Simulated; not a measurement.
# Al3Cl2: one candidate structure, part 2 of 3

Where does Al3Cl2 go from the start given, Mg3P2 type (Pn-3m, No. 224)?

DFT PBE, scalar-relativistic, plane waves, PAW. The steps go on from the part before.

### 3 Rough relaxation on the coarse mesh

Input file input.yaml:

```yaml
crystal:
  lattice:
    - [6.0581362941, 0.0, 0.0]
    - [0.0, 6.0581362941, 0.0]
    - [0.0, 0.0, 6.0581362941]
  atoms:
    - { symbol: Al, position: [0.0, 0.5, 0.5] }
    - { symbol: Al, position: [0.0, 0.5, 0.0] }
    - { symbol: Al, position: [0.5, 0.0, 0.5] }
    - { symbol: Al, position: [0.0, 0.0, 0.5] }
    - { symbol: Al, position: [0.5, 0.0, 0.0] }
    - { symbol: Al, position: [0.5, 0.5, 0.0] }
    - { symbol: Cl, position: [0.25, 0.25, 0.25] }
    - { symbol: Cl, position: [0.25, 0.75, 0.75] }
    - { symbol: Cl, position: [0.75, 0.75, 0.25] }
    - { symbol: Cl, position: [0.75, 0.25, 0.75] }
basis:
  ecutwfc: 420
kpoints:
  mp_grid: { grid: [4, 4, 4] }
hamiltonian:
  xc: pbe
scf:
  occupations: { method: gaussian, width: 0.1 }
  lower_state_search: "off"
output:
  forces: true
  stress: true
  eigenvalues: true
relax:
  adjacent_minimum: "off"
  f_tol: 0.04
  max_steps: 70
  cell: { stress_tol: 0.4 }
```

On the command line:

```bash
> dft run input.yaml --threads 1 --pin off --max-ram 2560MiB --backend cpu --events-out ev --progress --plain --runs-dir out
```

The program printed:

```text
Warning: RAYON_NUM_THREADS=1 ignored (pool sized by the plan → 1); use --threads N
Engine: dft, x86_64-unknown-linux-gnu
Pseudopotentials: kind: paw
Pseudopotential: Al, paw, valence charge 3, recommended cutoff 420 eV (normal), Al.paw
Pseudopotential: Cl, paw, valence charge 7, recommended cutoff 420 eV (normal), Cl.paw
Functional definition: PBE
  parameter kappa = 0.804
  parameter beta = 0.06672455060314922
  exchange = pbe_x(kappa = kappa, mu = beta*pi^2/3)
  correlation = pbe_c(beta = beta)
Crystal: 10 atoms, lattice volume = 222.340 Å³
Basis set: ecut = 420 eV, 4385 PW (Γ), exchange–correlation on 90×90×90 points (8 copies of the dense FFT grid, shifted against one another)
Bands: 33, of which v1, the nominal top of the filled ones, is band 23 counted from 1 (22 counted from 0)
Symmetry: 48 space group operations
Space group: Pn-3m (ITA 224), of the structure as read, at distance tolerance 6.1e-5 Å
k-points: 10 of 64
Non-local potential: Al, projectors of the file, l = 0: 2, l = 1: 2, l = 2: 1
Non-local potential: Cl, projectors of the file, l = 0: 2, l = 1: 2, l = 2: 2
PAW form: soft (Blöchl's): semilocal exchange-correlation on the pseudo side does not see the compensation charge
PAW one-centre angular grid: Al, 110 points (default); XC on 64 Gauss nodes
PAW one-centre angular grid: Cl, 110 points (default); XC on 64 Gauss nodes
Initial density: superposition of atomic densities (neutral atoms: chi_scale 0, normalization atom), corrected by the library's trained network
Initial wavefunctions: pseudopotential atomic-orbital guess
Functional: x = pbe(κ = 0.804, μ = 0.2195149727645171), c = pbe(β = 0.06672455060314922)
SCF iter   1: F=—  HF=-7537.760703 eV  |F-HF|=—  |Δ(HF+E_count)|=         —  Δρ=5.59e-3  dr2=1.41e-1  ethr=1.77e-3  ⟨swp⟩=7.2  Hψ=1614  notcnv=0
preconditioner: auto → LDOS  [insulator: Δε(μ)=0.165 eV  Ē_g=6.977 eV  σ=0.100 eV  W_gap=0.65  n_scr=32 (ndim 8)  ℏωp=15.4 eV  f_vac=0.010  D(μ)=5.90/eV (n_scr^D=32)  ε∞_Penn≈5.8  β→1.0]
SCF iter   2: F=—  HF=-7537.726761 eV  |F-HF|=—  |Δ(HF+E_count)|=   3.39e-2  Δρ=1.74e-3  dr2=8.87e-3  ethr=3.07e-4  ⟨swp⟩=2.8  Hψ=661  notcnv=0
SCF iter   3: F=—  HF=-7537.725611 eV  |F-HF|=—  |Δ(HF+E_count)|=   1.15e-3  Δρ=7.05e-4  dr2=1.82e-3  ethr=1.93e-5  ⟨swp⟩=2.0  Hψ=517  notcnv=0
SCF iter   4: F=—  HF=-7537.725293 eV  |F-HF|=—  |Δ(HF+E_count)|=   3.18e-4  Δρ=1.08e-4  dr2=3.35e-5  ethr=3.96e-6  ⟨swp⟩=2.5  Hψ=532  notcnv=0
SCF iter   5: F=—  HF=-7537.725273 eV  |F-HF|=—  |Δ(HF+E_count)|=   2.00e-5  Δρ=1.69e-5  dr2=6.51e-7  ethr=7.28e-8  ⟨swp⟩=2.3  Hψ=495  notcnv=0
SCF iter   6: F=-7537.725274 eV  HF=-7537.725274 eV  |F-HF|=1.43e-8  |Δ(HF+E_count)|=   9.31e-7  Δρ=2.50e-6  dr2=1.56e-8  ethr=2.17e-10  ⟨swp⟩=10.3  Hψ=1706  notcnv=0
SCF 1 converged in 6 iterations: F = -7537.725274 eV  dr2 = 1.56e-8
relax step   1: F+E_penalty+E_count = -7537.72527377 eV  Δ(F+E_penalty+E_count) = +0.000e0 eV  max|allowed force component| = 1.850e-18 eV/Å  Δτ_max = 0.0000 Å  P = +10.746 GPa  Ω = 222.340 Å³  (6 SCF iters, dr2 threshold 1.00e-7 eV, accepted)
Crystal: 10 atoms, lattice volume = 256.468 Å³
Basis set: ecut = 420 eV, 4945 PW (Γ), exchange–correlation on 90×90×90 points (8 copies of the dense FFT grid, shifted against one another)
Initial density: handed on by an earlier stage of this run
Initial wavefunctions: those handed on with the density
iter 1 solved again at ethr=8.94e-4 eV; its pass at ethr=3.10e-3 eV (dr2=4.11e-1 eV) is discarded
SCF iter   1: F=—  HF=-7539.592644 eV  |F-HF|=—  |Δ(HF+E_count)|=         —  Δρ=8.36e-3  dr2=4.17e-1  ethr=8.94e-4  ⟨swp⟩=1.0  Hψ=1972  notcnv=0
preconditioner: auto → LDOS  [insulator: Δε(μ)=0.109 eV  Ē_g=6.539 eV  σ=0.100 eV  W_gap=0.55  n_scr=32 (ndim 8)  ℏωp=14.3 eV  f_vac=0.031  D(μ)=6.24/eV (n_scr^D=32)  ε∞_Penn≈5.8  β→1.0]
SCF iter   2: F=—  HF=-7539.460285 eV  |F-HF|=—  |Δ(HF+E_count)|=   1.32e-1  Δρ=3.31e-3  dr2=2.95e-2  ethr=8.94e-4  ⟨swp⟩=2.5  Hψ=614  notcnv=0
SCF iter   3: F=—  HF=-7539.461285 eV  |F-HF|=—  |Δ(HF+E_count)|=   1.00e-3  Δρ=1.24e-3  dr2=7.35e-3  ethr=6.40e-5  ⟨swp⟩=2.3  Hψ=651  notcnv=0
SCF iter   4: F=—  HF=-7539.460236 eV  |F-HF|=—  |Δ(HF+E_count)|=   1.05e-3  Δρ=2.15e-4  dr2=1.41e-4  ethr=1.60e-5  ⟨swp⟩=2.3  Hψ=485  notcnv=0
SCF iter   5: F=—  HF=-7539.460287 eV  |F-HF|=—  |Δ(HF+E_count)|=   5.07e-5  Δρ=4.59e-5  dr2=7.63e-6  ethr=3.07e-7  ⟨swp⟩=2.4  Hψ=530  notcnv=0
SCF iter   6: F=-7539.460293 eV  HF=-7539.460293 eV  |F-HF|=3.80e-7  |Δ(HF+E_count)|=   6.24e-6  Δρ=8.57e-6  dr2=2.91e-7  ethr=2.17e-9  ⟨swp⟩=10.0  Hψ=1781  notcnv=0
SCF 2 converged in 6 iterations: F = -7539.460293 eV  dr2 = 2.91e-7
relax step   2: F+E_penalty+E_count = -7539.46029327 eV  Δ(F+E_penalty+E_count) = -1.735e0 eV  max|allowed force component| = 8.153e-18 eV/Å  Δτ_max = 0.0000 Å  P = +5.891 GPa  Ω = 256.468 Å³  energy of the carried Pulay correction = -3.192e-3 eV  (6 SCF iters, dr2 threshold 1.00e-6 eV, accepted)
Crystal: 10 atoms, lattice volume = 293.921 Å³
Basis set: ecut = 420 eV, 5743 PW (Γ), exchange–correlation on 90×90×90 points (8 copies of the dense FFT grid, shifted against one another)
iter 1 solved again at ethr=4.08e-4 eV; its pass at ethr=3.10e-3 eV (dr2=1.88e-1 eV) is discarded
SCF iter   1: F=—  HF=-7540.378470 eV  |F-HF|=—  |Δ(HF+E_count)|=         —  Δρ=4.96e-3  dr2=2.00e-1  ethr=4.08e-4  ⟨swp⟩=1.0  Hψ=1836  notcnv=0
preconditioner: auto → LDOS  [insulator: Δε(μ)=0.107 eV  Ē_g=6.081 eV  σ=0.100 eV  W_gap=0.55  n_scr=32 (ndim 8)  ℏωp=13.4 eV  f_vac=0.043  D(μ)=8.31/eV (n_scr^D=56)  ε∞_Penn≈5.8  β→1.0]
SCF iter   2: F=—  HF=-7540.312507 eV  |F-HF|=—  |Δ(HF+E_count)|=   6.60e-2  Δρ=1.98e-3  dr2=1.78e-2  ethr=4.08e-4  ⟨swp⟩=2.6  Hψ=613  notcnv=0
SCF iter   3: F=—  HF=-7540.313908 eV  |F-HF|=—  |Δ(HF+E_count)|=   1.40e-3  Δρ=7.04e-4  dr2=2.76e-3  ethr=3.87e-5  ⟨swp⟩=2.1  Hψ=610  notcnv=0
SCF iter   4: F=—  HF=-7540.313991 eV  |F-HF|=—  |Δ(HF+E_count)|=   8.32e-5  Δρ=1.37e-4  dr2=6.82e-5  ethr=5.99e-6  ⟨swp⟩=2.0  Hψ=487  notcnv=0
SCF iter   5: F=—  HF=-7540.313998 eV  |F-HF|=—  |Δ(HF+E_count)|=   6.54e-6  Δρ=2.95e-5  dr2=3.64e-6  ethr=1.48e-7  ⟨swp⟩=2.0  Hψ=521  notcnv=0
SCF iter   6: F=-7540.314002 eV  HF=-7540.314002 eV  |F-HF|=3.12e-7  |Δ(HF+E_count)|=   3.60e-6  Δρ=6.40e-6  dr2=2.53e-7  ethr=2.17e-9  ⟨swp⟩=8.5  Hψ=1554  notcnv=0
the search or the solves at the SCF's close seem to have found levels that the self-consistency loop had missed (the run counts 1). By its estimate they hold under 1e-12 electrons; where the run keeps them, the occupations were computed again with them
SCF 3 converged in 6 iterations: F = -7540.314002 eV  dr2 = 2.53e-7
relax step   3: F+E_penalty+E_count = -7540.31400185 eV  Δ(F+E_penalty+E_count) = -8.537e-1 eV  max|allowed force component| = 1.226e-17 eV/Å  Δτ_max = 0.0000 Å  P = +1.865 GPa  Ω = 293.921 Å³  energy of the carried Pulay correction = -6.215e-3 eV  (6 SCF iters, dr2 threshold 1.00e-6 eV, accepted)
Crystal: 10 atoms, lattice volume = 315.200 Å³
Basis set: ecut = 420 eV, 6187 PW (Γ), exchange–correlation on 90×90×90 points (8 copies of the dense FFT grid, shifted against one another)
iter 1 solved again at ethr=8.39e-5 eV; its pass at ethr=3.10e-3 eV (dr2=3.86e-2 eV) is discarded
SCF iter   1: F=—  HF=-7540.472771 eV  |F-HF|=—  |Δ(HF+E_count)|=         —  Δρ=2.20e-3  dr2=4.35e-2  ethr=8.39e-5  ⟨swp⟩=1.0  Hψ=1782  notcnv=0
preconditioner: auto → LDOS  [metal: Δε(μ)=0.009 eV  Ē_g=5.826 eV  σ=0.100 eV  W_gap=0.05  n_scr=32 (ndim 8)  ℏωp=12.9 eV  f_vac=0.044  D(μ)=9.04/eV (n_scr^D=80)  β→1.0]
SCF iter   2: F=—  HF=-7540.458828 eV  |F-HF|=—  |Δ(HF+E_count)|=   1.39e-2  Δρ=8.52e-4  dr2=4.18e-3  ethr=8.39e-5  ⟨swp⟩=2.7  Hψ=558  notcnv=0
SCF iter   3: F=—  HF=-7540.459021 eV  |F-HF|=—  |Δ(HF+E_count)|=   1.93e-4  Δρ=2.95e-4  dr2=4.89e-4  ethr=9.08e-6  ⟨swp⟩=2.1  Hψ=529  notcnv=0
SCF iter   4: F=—  HF=-7540.459035 eV  |F-HF|=—  |Δ(HF+E_count)|=   1.40e-5  Δρ=6.00e-5  dr2=1.39e-5  ethr=1.06e-6  ⟨swp⟩=2.1  Hψ=498  notcnv=0
SCF iter   5: F=-7540.459050 eV  HF=-7540.459050 eV  |F-HF|=4.82e-7  |Δ(HF+E_count)|=   1.48e-5  Δρ=1.25e-5  dr2=6.02e-7  ethr=2.17e-9  ⟨swp⟩=7.9  Hψ=1635  notcnv=0
SCF 4 converged in 5 iterations: F = -7540.459050 eV  dr2 = 6.02e-7
relax step   4: F+E_penalty+E_count = -7540.45905007 eV  Δ(F+E_penalty+E_count) = -1.450e-1 eV  max|allowed force component| = 9.136e-18 eV/Å  Δτ_max = 0.0000 Å  P = +0.416 GPa  Ω = 315.200 Å³  energy of the carried Pulay correction = -7.748e-3 eV  (5 SCF iters, dr2 threshold 1.00e-6 eV, accepted)
Crystal: 10 atoms, lattice volume = 322.931 Å³
Basis set: ecut = 420 eV, 6355 PW (Γ), exchange–correlation on 90×90×90 points (8 copies of the dense FFT grid, shifted against one another)
iter 1 solved again at ethr=1.01e-5 eV; its pass at ethr=3.10e-3 eV (dr2=4.66e-3 eV) is discarded
SCF iter   1: F=—  HF=-7540.469614 eV  |F-HF|=—  |Δ(HF+E_count)|=         —  Δρ=7.34e-4  dr2=4.96e-3  ethr=1.01e-5  ⟨swp⟩=1.0  Hψ=1678  notcnv=0
preconditioner: auto → LDOS  [metal: Δε(μ)=0.050 eV  Ē_g=5.730 eV  σ=0.100 eV  W_gap=0.28  n_scr=32 (ndim 8)  ℏωp=12.7 eV  f_vac=0.043  D(μ)=8.69/eV (n_scr^D=56)  β→1.0]
SCF iter   2: F=—  HF=-7540.468061 eV  |F-HF|=—  |Δ(HF+E_count)|=   1.55e-3  Δρ=2.68e-4  dr2=4.08e-4  ethr=1.01e-5  ⟨swp⟩=2.7  Hψ=575  notcnv=0
SCF iter   3: F=—  HF=-7540.468034 eV  |F-HF|=—  |Δ(HF+E_count)|=   2.69e-5  Δρ=9.89e-5  dr2=5.27e-5  ethr=8.87e-7  ⟨swp⟩=2.1  Hψ=562  notcnv=0
SCF iter   4: F=—  HF=-7540.468041 eV  |F-HF|=—  |Δ(HF+E_count)|=   7.17e-6  Δρ=1.93e-5  dr2=1.47e-6  ethr=1.14e-7  ⟨swp⟩=2.1  Hψ=509  notcnv=0
SCF iter   5: F=-7540.468043 eV  HF=-7540.468043 eV  |F-HF|=4.79e-8  |Δ(HF+E_count)|=   1.73e-6  Δρ=3.61e-6  dr2=4.80e-8  ethr=9.41e-10  ⟨swp⟩=6.2  Hψ=1453  notcnv=0
SCF 5 converged in 5 iterations: F = -7540.468043 eV  dr2 = 4.80e-8
relax step   5: F+E_penalty+E_count = -7540.46804291 eV  Δ(F+E_penalty+E_count) = -8.993e-3 eV  max|allowed force component| = 1.191e-17 eV/Å  Δτ_max = 0.0000 Å  P = -0.015 GPa  Ω = 322.931 Å³  energy of the carried Pulay correction = -8.276e-3 eV  (5 SCF iters, dr2 threshold 4.33e-7 eV, accepted)
Basis set: ecut = 420 eV, 6355 PW (Γ), exchange–correlation on 96×96×96 points (8 copies of the dense FFT grid, shifted against one another)
Initial wavefunctions: pseudopotential atomic-orbital guess (no wavefunctions were taken with the density)
iter 1 solved again at ethr=9.92e-7 eV; its pass at ethr=3.10e-3 eV (dr2=4.56e-4 eV) is discarded
SCF iter   1: F=—  HF=-7540.506282 eV  |F-HF|=—  |Δ(HF+E_count)|=         —  Δρ=3.95e-4  dr2=7.82e-5  ethr=9.92e-7  ⟨swp⟩=3.1  Hψ=2340  notcnv=0
preconditioner: auto → LDOS  [metal: Δε(μ)=0.058 eV  Ē_g=5.710 eV  σ=0.100 eV  W_gap=0.32  n_scr=32 (ndim 8)  ℏωp=12.7 eV  f_vac=0.040  D(μ)=8.52/eV (n_scr^D=56)  β→1.0]
SCF iter   2: F=—  HF=-7540.508605 eV  |F-HF|=—  |Δ(HF+E_count)|=   2.32e-3  Δρ=2.78e-5  dr2=2.33e-6  ethr=1.70e-7  ⟨swp⟩=2.0  Hψ=565  notcnv=0
SCF iter   3: F=—  HF=-7540.508571 eV  |F-HF|=—  |Δ(HF+E_count)|=   3.42e-5  Δρ=6.60e-6  dr2=2.18e-7  ethr=5.07e-9  ⟨swp⟩=2.1  Hψ=519  notcnv=0
SCF iter   4: F=—  HF=-7540.508571 eV  |F-HF|=—  |Δ(HF+E_count)|=   1.24e-7  Δρ=2.53e-6  dr2=3.68e-8  ethr=4.74e-10  ⟨swp⟩=2.7  Hψ=603  notcnv=0
SCF iter   5: F=-7540.508571 eV  HF=-7540.508571 eV  |F-HF|=1.95e-9  |Δ(HF+E_count)|=   3.50e-8  Δρ=5.07e-7  dr2=1.42e-9  ethr=1.39e-11  ⟨swp⟩=6.7  Hψ=1309  notcnv=0
SCF 6 converged in 5 iterations: F = -7540.508571 eV  dr2 = 1.42e-9
relax step   6: F+E_penalty+E_count = -7540.50857126 eV  Δ(F+E_penalty+E_count) = -4.053e-2 eV  max|allowed force component| = 1.116e-17 eV/Å  Δτ_max = 0.0000 Å  P = +0.111 GPa  Ω = 322.931 Å³  stress off target by 1.11e-1 GPa  SCF on the basis re-selected at this cell (its energy is not comparable with the rows above)  (5 SCF iters)
basis re-selected at this cell: Δ(F+E_penalty+E_count) = -4.053e-2 eV, ΔP = +0.125 GPa vs the last step (what re-selecting the basis moved, of the pressure what is left beyond the Pulay correction that the steps carried, after the strain that the cell walked since its last selection, with what the two solves' SCF thresholds leave and, on support functions, any second-order correction that the steps lacked; it is no measure of the basis error at this ecutwfc). The dense FFT grid was sized anew with the basis: this SCF ran on 48×48×48 points, the steps before it on 45×45×45, so part of this shift can come from that change (see relax.cell in the input reference). This SCF's stress stands 1.11e-1 GPa from its target on what of the cell is left free (relax.cell.stress_tol is 4.00e-1 GPa) and its largest allowed force component is 1.12e-17 eV/Å (relax.f_tol is 4.00e-2 eV/Å): within both
SCF converged after 5 iterations
Free energy (F): -7540.508571 eV
Harris-Foulkes:  -7540.508571 eV  (|F-HF|=1.95e-9)
Internal energy: -7540.465953 eV  (E = F + TS)
E sigma→0 (E₀):  -7540.487262 eV
Entropy (-TS):   -0.042618 eV (-4.262 meV/atom)
Fermi energy:    3.122029 eV
--- Per-component energies (eV) ---
  E_band       = -151.515648
  E_kinetic    = 744.760921
  E_local      = -1454.063178  (includes V_loc(G=0)·N_el)
  E_nonlocal   = 186.246711
  E_hartree    = 507.546591
  E_xc         = -648.951669
  E_vxc        = -637.083245  (∫ρ·V_xc dr)
  E_paw        = -5437.753844  (= ΣΔE_a)
  E_vpaw       = -6.469224  (= ΣTr[D̂ρ^β])
  E_aug_tail   = 0.000355  (compensation charges beyond the density's cutoff)
  E_ewald      = -1438.251840
  E_smearing   = -0.042618  (= −TS)
  E_closure    = 0.000000  (closes the sum)
  Σ components = -7540.508571   (vs F -7540.508571, Δ=0.00e0)
--- Forces (eV/Å), atoms counted from 1 ---
  atom   1  Al    -0.00000000    -0.00000000     0.00000000
  atom   2  Al     0.00000000     0.00000000    -0.00000000
  atom   3  Al    -0.00000000    -0.00000000     0.00000000
  atom   4  Al     0.00000000     0.00000000    -0.00000000
  atom   5  Al     0.00000000     0.00000000    -0.00000000
  atom   6  Al    -0.00000000    -0.00000000     0.00000000
  atom   7  Cl     0.00000000     0.00000000     0.00000000
  atom   8  Cl     0.00000000    -0.00000000    -0.00000000
  atom   9  Cl    -0.00000000     0.00000000    -0.00000000
  atom  10  Cl    -0.00000000    -0.00000000     0.00000000
  max |Σ_I F_I| component: 1.73e-18 eV/Å
--- Stress (GPa, compression-positive) ---
        0.110608       0.000000      -0.000000
        0.000000       0.110608      -0.000000
       -0.000000      -0.000000       0.110608
  P = ⅓ Tr σ = 0.1106 GPa (1.106 kbar)
--- Band table (eV; the first three rows and the last of 10) ---
  k-point 0: bands = ["-13.3620", "-13.2425", "-13.2425", "-13.2425", "-3.9964", "-3.9964", "-2.4216", "-2.4216", "-2.4216", "-2.2963", "-2.2650", "-1.9873", "-1.9873", "-1.9873", "-1.3906", "-1.3906", "-1.3906", "-0.0947", "-0.0947", "1.8931", "1.8931", "1.8931", "2.0333", "2.0333", "2.3309", "4.5254", "4.5254", "4.5254", "4.7158", "4.7158", "4.7158", "6.1011", "6.1011"]
  k-point 1: bands = ["-13.3447", "-13.2602", "-13.2423", "-13.2423", "-3.8737", "-3.8449", "-2.9213", "-2.8026", "-2.3987", "-2.3987", "-2.2028", "-2.0298", "-2.0298", "-1.7751", "-1.4226", "-1.4226", "-1.0026", "0.2307", "0.4009", "0.9974", "1.7705", "1.8378", "2.2387", "2.2387", "3.0933", "4.1727", "4.1727", "4.5715", "4.5715", "4.9323", "4.9397", "5.4666", "5.9091"]
  k-point 2: bands = ["-13.3027", "-13.3027", "-13.2422", "-13.2422", "-3.5092", "-3.5092", "-3.4123", "-3.4123", "-2.3733", "-2.3733", "-2.0718", "-2.0718", "-2.0173", "-2.0173", "-1.4556", "-1.4556", "-0.0262", "-0.0262", "0.9572", "0.9572", "1.2449", "1.2449", "3.0918", "3.0918", "3.1508", "3.1508", "4.3142", "4.3142", "4.6248", "4.6248", "5.6576", "5.6576", "5.6776"]
  k-point 9: bands = ["-13.2783", "-13.2783", "-13.2783", "-13.2513", "-3.8476", "-3.8476", "-3.8476", "-2.1123", "-2.0370", "-2.0370", "-2.0370", "-1.9706", "-1.9706", "-1.3811", "-1.3811", "-1.3811", "-1.1159", "-1.1159", "-1.1159", "2.0436", "2.0436", "2.0436", "3.7272", "3.7272", "3.7272", "4.0109", "4.3038", "4.4756", "4.4756", "5.3490", "5.3490", "5.3490", "5.5331"]
--- Relaxed structure (5 steps of the walk, 5 accepted, 1 SCFs on fresh bases) ---
  F+E_penalty+E_count = -7540.50857126 eV   max|allowed force component| = 1.116e-17 eV/Å   (the final SCF, on the basis selected at the relaxed cell)
  cell:  # Å, volume = 322.9309 Å³
    - [6.860722468553964, -1.1555579666323415e-33, 8.987673073807101e-34]
    - [-1.1555579666323412e-33, 6.860722468553964, 5.135813185032629e-34]
    - [8.987673073807101e-34, 5.135813185032629e-34, 6.860722468553962]
  atoms:
    - { symbol: Al, position: [-1.1006653548307823e-33, 0.5, 0.5000000000000001] }
    - { symbol: Al, position: [-5.587398536095003e-35, 0.5, -6.305382145582102e-35] }
    - { symbol: Al, position: [0.5, 3.1281235736713853e-34, 0.5000000000000001] }
    - { symbol: Al, position: [-5.896944885575808e-34, 4.426247874248799e-34, 0.5000000000000001] }
    - { symbol: Al, position: [0.5, -1.2166189833632271e-34, -7.365075452175909e-35] }
    - { symbol: Al, position: [0.5, 0.5, -3.6561488790975784e-35] }
    - { symbol: Cl, position: [0.25, 0.25, 0.25000000000000006] }
    - { symbol: Cl, position: [0.25, 0.7500000000000001, 0.7500000000000002] }
    - { symbol: Cl, position: [0.7500000000000001, 0.7500000000000001, 0.25000000000000006] }
    - { symbol: Cl, position: [0.7500000000000001, 0.25, 0.7500000000000002] }
```

Run time: 49 s. Hardware: 1 thread of Intel Xeon Platinum 8259CL at 2.50GHz (Skylake/Cascade Lake), shared host; peak memory 0.55 GiB.

Step by step:

```csv
step,energy from step 1 (eV/cell),largest force component (eV/Å),pressure (GPa),volume (Å³)
1,0.0000,0.0000,10.75,222.34
2,-1.7350,0.0000,5.89,256.47
3,-2.5887,0.0000,1.87,293.92
4,-2.7338,0.0000,0.42,315.20
5,-2.7428,0.0000,-0.01,322.93
6,-2.7833,0.0000,0.11,322.93
```

Step 1 is the start. Step 6 repeats the geometry before it on a plane-wave basis chosen anew for that cell, so its energy need not be comparable with the rows above.

|  | before | after | change |
| --- | --- | --- | --- |
| a (Å) | 6.058 | 6.861 | +13.2 % |
| b (Å) | 6.058 | 6.861 | +13.2 % |
| c (Å) | 6.058 | 6.861 | +13.2 % |
| volume (Å³/atom) | 22.23 | 32.29 | +45.2 % |
| shortest distance (Å) | 2.623 | 2.971 | +13.2 % |
| space group (0.01 Å) | Pn-3m | Pn-3m | same |

The run keeps the 48 symmetry operations of the start, so it could not have lowered the symmetry.

[end of part 2 of 3]
